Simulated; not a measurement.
# ClFH4NO2Ta: molecular dynamics, part 2 of 2

The plan is to follow the molecule's vibrations and see whether its bonds hold. The start is relaxed first. Runs: 250 steps of 0.5 fs at constant energy, with velocities drawn for 300 K; 250 steps of 0.5 fs under a Langevin thermostat at 700 K.

RKS PBE/def2-SVP. The steps go on from the part before.

**9. Run 2**

250 steps of 0.5 fs under a Langevin thermostat at 700 K, starting from the last frame of an earlier run, with new velocities.

File input.yaml:

```yaml
crystal:
  periodic: [false, false, false]
  atoms:
    - { symbol: Ta, position_ang: [0.06824, -0.089672, 0.182189] }
    - { symbol: O, position_ang: [1.883068, -0.78074, 0.069953] }
    - { symbol: H, position_ang: [2.63472, -0.167657, 0.151268] }
    - { symbol: "N", position_ang: [-0.692223, 0.283358, 1.975602] }
    - { symbol: H, position_ang: [-1.276389, -0.320299, 2.546673] }
    - { symbol: H, position_ang: [-0.533292, 1.193913, 2.400057] }
    - { symbol: Cl, position_ang: [-1.209375, 0.611341, -1.593636] }
    - { symbol: F, position_ang: [1.030914, 1.623344, 0.316633] }
    - { symbol: O, position_ang: [-0.45827, -1.931119, 0.177392] }
    - { symbol: H, position_ang: [0.131026, -2.692674, 0.288725] }
basis:
  gaussian: { orbitals: def2-SVP }
hamiltonian:
  xc: pbe
md:
  timestep: 0.5
  n_steps: 250
  ensemble: nvt_langevin
  temperature: 700.0
  initial_velocities: maxwell_boltzmann
  seed: 273037
  friction: 1.0
```

Started as:

```
> dft run input.yaml --threads 4 --pin off --max-ram 5120MiB --backend cpu --events-out ev --progress --plain --runs-dir out
```

Log, shortened:

```text
Warning: RAYON_NUM_THREADS=4 ignored (pool sized by the plan → 4); use --threads N
[...]
Functional definition: PBE
[...]
1337 factors; their error is unknown
[...]
mean field -22424.94452269 eV, -824.1015110357 hartree, gradient 1.7e-5 eV, S^2 0.000000; 0 other end points of the search recorded, 0 dependent functions left out
[...]
reference -22424.94458926 eV, -824.1015134818 hartree; 33, 33 occupied and 93, 93 virtual orbitals, 1337 factors
md step     0: t =     0.00 fs  T =   630.0 K  F+E_penalty+E_count = -22424.94452269 eV  E_kin = 0.814338 eV  (32 SCF iters)
[...]
md step    31: t =    15.50 fs  T =   514.5 K  F+E_penalty+E_count = -22424.73944348 eV  E_kin = 0.665094 eV  (33 SCF iters)
[...]
md step    62: t =    31.00 fs  T =   766.7 K  F+E_penalty+E_count = -22424.70815939 eV  E_kin = 0.991087 eV  (33 SCF iters)
[...]
md step    93: t =    46.50 fs  T =   767.7 K  F+E_penalty+E_count = -22424.61482619 eV  E_kin = 0.992358 eV  (33 SCF iters)
[...]
md step   122: t =    61.00 fs  T =   874.0 K  F+E_penalty+E_count = -22424.48338133 eV  E_kin = 1.129739 eV  (32 SCF iters)
md step   123: t =    61.50 fs  T =   612.3 K  F+E_penalty+E_count = -22424.54536723 eV  E_kin = 0.791434 eV  (33 SCF iters)
```

**10. The log goes on: dynamics from the last frame of an earlier run**

Output, continued, shortened:

```text
md step   124: t =    62.00 fs  T =   696.8 K  F+E_penalty+E_count = -22424.60833988 eV  E_kin = 0.900621 eV  (33 SCF iters)
[...]
md step   155: t =    77.50 fs  T =   824.1 K  F+E_penalty+E_count = -22424.59197759 eV  E_kin = 1.065267 eV  (32 SCF iters)
[...]
md step   186: t =    93.00 fs  T =  1003.7 K  F+E_penalty+E_count = -22424.60903963 eV  E_kin = 1.297384 eV  (31 SCF iters)
[...]
md step   217: t =   108.50 fs  T =   657.3 K  F+E_penalty+E_count = -22424.76767191 eV  E_kin = 0.849619 eV  (33 SCF iters)
[...]
md step   248: t =   124.00 fs  T =   549.3 K  F+E_penalty+E_count = -22424.52305898 eV  E_kin = 0.710045 eV  (33 SCF iters)
md step   249: t =   124.50 fs  T =   513.6 K  F+E_penalty+E_count = -22424.59692713 eV  E_kin = 0.663846 eV  (33 SCF iters)
[...]
Atom 0 at     0.009705    -0.116425     0.174555 Å, force     0.776181    -0.204277    -1.202020 eV/Å
Atom 1 at     1.864382    -0.791122     0.142403 Å, force     1.600973     2.187258     0.313101 eV/Å
Atom 2 at     2.580726    -0.008252     0.272698 Å, force    -2.238454    -2.310454    -0.407180 eV/Å
Atom 3 at    -0.730994     0.169715     1.959947 Å, force     0.042756     0.004515    -0.015716 eV/Å
Atom 4 at    -1.353271    -0.486634     2.453015 Å, force     0.262382     0.347706     0.158302 eV/Å
Atom 5 at    -0.208208     0.854208     2.524448 Å, force    -0.473479    -0.152216     0.299232 eV/Å
Atom 6 at    -1.307451     0.684731    -1.708244 Å, force     0.545823    -0.387566     0.871305 eV/Å
Atom 7 at     1.034279     1.532296     0.366462 Å, force    -0.586041    -0.283393     0.010145 eV/Å
Atom 8 at    -0.423880    -2.000215     0.067582 Å, force    -0.523287     1.705430    -0.052414 eV/Å
Atom 9 at     0.153341    -2.758786     0.085861 Å, force     0.593145    -0.907003     0.025245 eV/Å
Dipole moment:     0.154046    -0.346206     0.702005 e Å
```

Wall time 6.1 min (4 threads of Arm Neoverse V2, shared host); peak memory 0.18 GiB.

**11. Frames and traces**

One step in 18; energies are changes from step 0:

```
time (fs)  T (K)  potential energy change (meV/atom)
      0.0    630                                 0.0
      9.0    917                                13.5
     18.0    822                                 9.3
     27.0    586                                42.0
     36.0    675                                42.7
     45.0    763                                36.3
     54.0    859                                23.0
     63.0    574                                30.0
     72.0    542                                34.7
     81.0    749                                62.3
     90.0    731                                81.4
     99.0    725                                35.6
    108.0    670                                20.7
    117.0    398                                24.3
    125.0    566                                30.5
```

time (fs), T (K) and a bar:
```
      0.0        630 ############
      5.5        817 #########################
     11.0        506 ###
     16.5        681 ###############
     21.5        558 ######
     27.0        586 ########
     32.5        876 #############################
     38.0        641 ############
     43.5        767 #####################
     49.0        465 
     54.5        734 ###################
     60.0        861 ############################
     65.0        721 ##################
     70.5        649 #############
     76.0        879 #############################
     81.5        894 ##############################
     87.0        490 ##
     92.5        634 ############
     98.0        658 #############
    103.5        746 ####################
    108.5        657 #############
    114.0        677 ###############
    119.5        491 ##
    125.0        566 #######
```

**12. Snapshots as a file**

Positions (Å) and forces (eV/Å):

```xyz
10
time_fs=15.5 T=515 dE=0.2051
Ta    0.065   -0.094    0.180    0.918    1.802    0.015
O     1.878   -0.824    0.103   -2.496   -1.806   -0.100
H     2.606   -0.255    0.115    2.296    1.941    0.113
N    -0.711    0.331    1.957   -1.121   -2.471    0.764
H    -1.211   -0.338    2.639    0.819    0.893   -1.433
H    -0.619    1.188    2.457    0.378    1.368    0.400
Cl   -1.239    0.615   -1.626    0.003   -0.062   -0.012
F     1.028    1.633    0.275   -0.538   -1.000    0.002
O    -0.431   -1.916    0.144   -0.182   -0.510    0.449
H     0.111   -2.657    0.472   -0.077   -0.154   -0.197
10
time_fs=31.0 T=767 dE=0.2364
Ta    0.058   -0.104    0.198    0.478    1.497   -0.868
O     1.865   -0.790    0.116    1.972    1.189    0.116
H     2.630   -0.093    0.171   -1.835   -1.526   -0.078
N    -0.733    0.310    1.948    0.906    1.486   -0.949
H    -1.105   -0.405    2.498   -1.167   -1.847    1.463
H    -0.572    1.143    2.522    0.102    0.100   -0.163
Cl   -1.259    0.632   -1.612    0.138   -0.087    0.164
F     1.058    1.604    0.287   -0.684   -0.844    0.006
O    -0.468   -1.948    0.093    1.143   -1.044    0.917
H     0.145   -2.706    0.368   -1.052    1.076   -0.607
10
time_fs=47.0 T=589 dE=0.3755
Ta    0.065   -0.104    0.184   -2.501    0.726   -0.309
O     1.810   -0.804    0.140    1.280   -0.961   -0.071
H     2.352   -0.026    0.342    0.826    0.216    0.059
N    -0.749    0.282    1.947   -0.852    1.228    2.575
H    -1.397   -0.416    2.387    0.510    0.364   -0.512
H    -0.733    1.117    2.686    0.356   -1.917   -2.224
Cl   -1.263    0.620   -1.645    0.311   -0.106    0.249
F     1.079    1.541    0.337   -0.183    0.050    0.015
O    -0.505   -1.960    0.093    1.083   -0.192    0.590
H     0.146   -2.676    0.346   -0.829    0.590   -0.373
10
time_fs=62.5 T=533 dE=0.3024
Ta    0.038   -0.112    0.182   -1.101    1.032    0.926
O     1.840   -0.829    0.157    0.506   -0.219   -0.057
H     2.525   -0.126    0.269   -0.318   -0.415   -0.043
N    -0.782    0.299    2.009    0.269   -0.136    0.143
H    -1.274   -0.527    2.473    0.614    1.570   -0.263
H    -0.591    1.174    2.623   -0.469   -1.984   -1.105
Cl   -1.251    0.591   -1.650    0.111    0.011    0.061
F     1.067    1.474    0.329    0.227    1.037    0.075
O    -0.518   -1.931    0.121    1.021   -1.108    0.655
H     0.202   -2.562    0.407   -0.858    0.212   -0.392
10
time_fs=78.0 T=710 dE=0.3662
Ta    0.035   -0.112    0.172   -1.998   -0.290    0.670
O     1.856   -0.833    0.167    1.293    1.204    0.106
H     2.536   -0.073    0.300   -1.290   -1.615   -0.236
N    -0.785    0.252    2.003    0.329    0.340   -0.435
H    -1.417   -0.417    2.439   -0.215   -0.401    0.018
H    -0.703    1.055    2.669    0.248   -0.472   -0.857
Cl   -1.266    0.621   -1.660    0.242   -0.110    0.224
F     1.002    1.439    0.383    1.235    2.440    0.261
O    -0.454   -1.951    0.093    0.236   -0.434    0.332
H     0.310   -2.462    0.423   -0.079   -0.661   -0.083
10
time_fs=94.0 T=967 dE=0.3684
Ta    0.020   -0.120    0.177   -0.987    1.024    0.318
O     1.824   -0.777    0.162    1.229   -0.522   -0.226
H     2.611   -0.172    0.201   -0.843   -0.388    0.062
N    -0.736    0.238    2.002   -1.467   -2.779   -0.315
H    -1.315   -0.429    2.602    0.638    0.419   -1.357
H    -0.540    0.925    2.675    0.926    2.022    0.901
Cl   -1.271    0.625   -1.666    0.218   -0.109    0.306
F     1.017    1.474    0.360    0.231    1.286    0.072
O    -0.458   -1.959    0.043    0.758   -0.913    0.679
H     0.286   -2.521    0.390   -0.703   -0.041   -0.440
10
time_fs=109.5 T=756 dE=0.1807
Ta    0.012   -0.112    0.169    0.138    0.975    0.527
O     1.848   -0.761    0.151   -1.015   -1.281   -0.338
H     2.547   -0.113    0.203    0.701    0.814    0.115
N    -0.754    0.207    2.002    1.159    0.756   -1.447
H    -1.304   -0.554    2.334   -0.809   -0.851    0.904
H    -0.386    0.846    2.727   -0.284   -0.308   -0.303
Cl   -1.297    0.661   -1.690    0.421   -0.236    0.624
F     1.032    1.533    0.377   -0.544   -0.165   -0.134
O    -0.462   -1.983    0.055    0.667    0.270   -0.034
H     0.267   -2.642   -0.006   -0.434    0.026    0.086
10
time_fs=125.0 T=566 dE=0.3046
Ta    0.010   -0.116    0.175    0.776   -0.204   -1.202
O     1.864   -0.791    0.142    1.601    2.187    0.313
H     2.581   -0.008    0.273   -2.239   -2.311   -0.407
N    -0.731    0.170    1.960    0.043    0.004   -0.016
H    -1.353   -0.487    2.453    0.262    0.348    0.158
H    -0.208    0.854    2.524   -0.473   -0.152    0.299
Cl   -1.308    0.685   -1.708    0.546   -0.388    0.871
F     1.034    1.532    0.366   -0.586   -0.283    0.010
O    -0.424   -2.000    0.068   -0.523    1.705   -0.052
H     0.153   -2.759    0.086    0.593   -0.907    0.025
```

Reading of run 2. Against a set 700 K the second half averages 679 K with a spread of 174 K. A friction of 1 per fs wipes out velocities within 1 fs: the temperature is held, but the motion is overdamped and says nothing of rates. The bonding pattern survives the run.

**13. Outcome**

What follows sums up all 2 parts.

| quantity | value |
| --- | --- |
| relaxation of the start | 27 moves, 1.280 eV lower |
| run 1: length | 250 steps of 0.5 fs |
| run 1: temperature, first and last step | 300 and 199 K |
| run 1: temperature, second half | mean 143 K, from 56 to 201 K |
| run 1: potential energy, second half | +16 meV/atom from this run's first step |
| run 1: largest change of the total energy | 0.24 meV/atom |
| run 1: bonds formed or broken | 0 |
| run 2: length | 250 steps of 0.5 fs |
| run 2: temperature, first and last step | 630 and 566 K |
| run 2: temperature, second half | mean 679 K, from 345 to 1175 K |
| run 2: potential energy, second half | +38 meV/atom from this run's first step |
| run 2: bonds formed or broken | 0 |

Mean temperatures of the second halves: 143 K, 679 K. No bond formed or broke in any run. 125 fs on 10 atoms is far too short and small for converged averages. The nuclei move classically, without zero-point motion, which matters most for hydrogen.
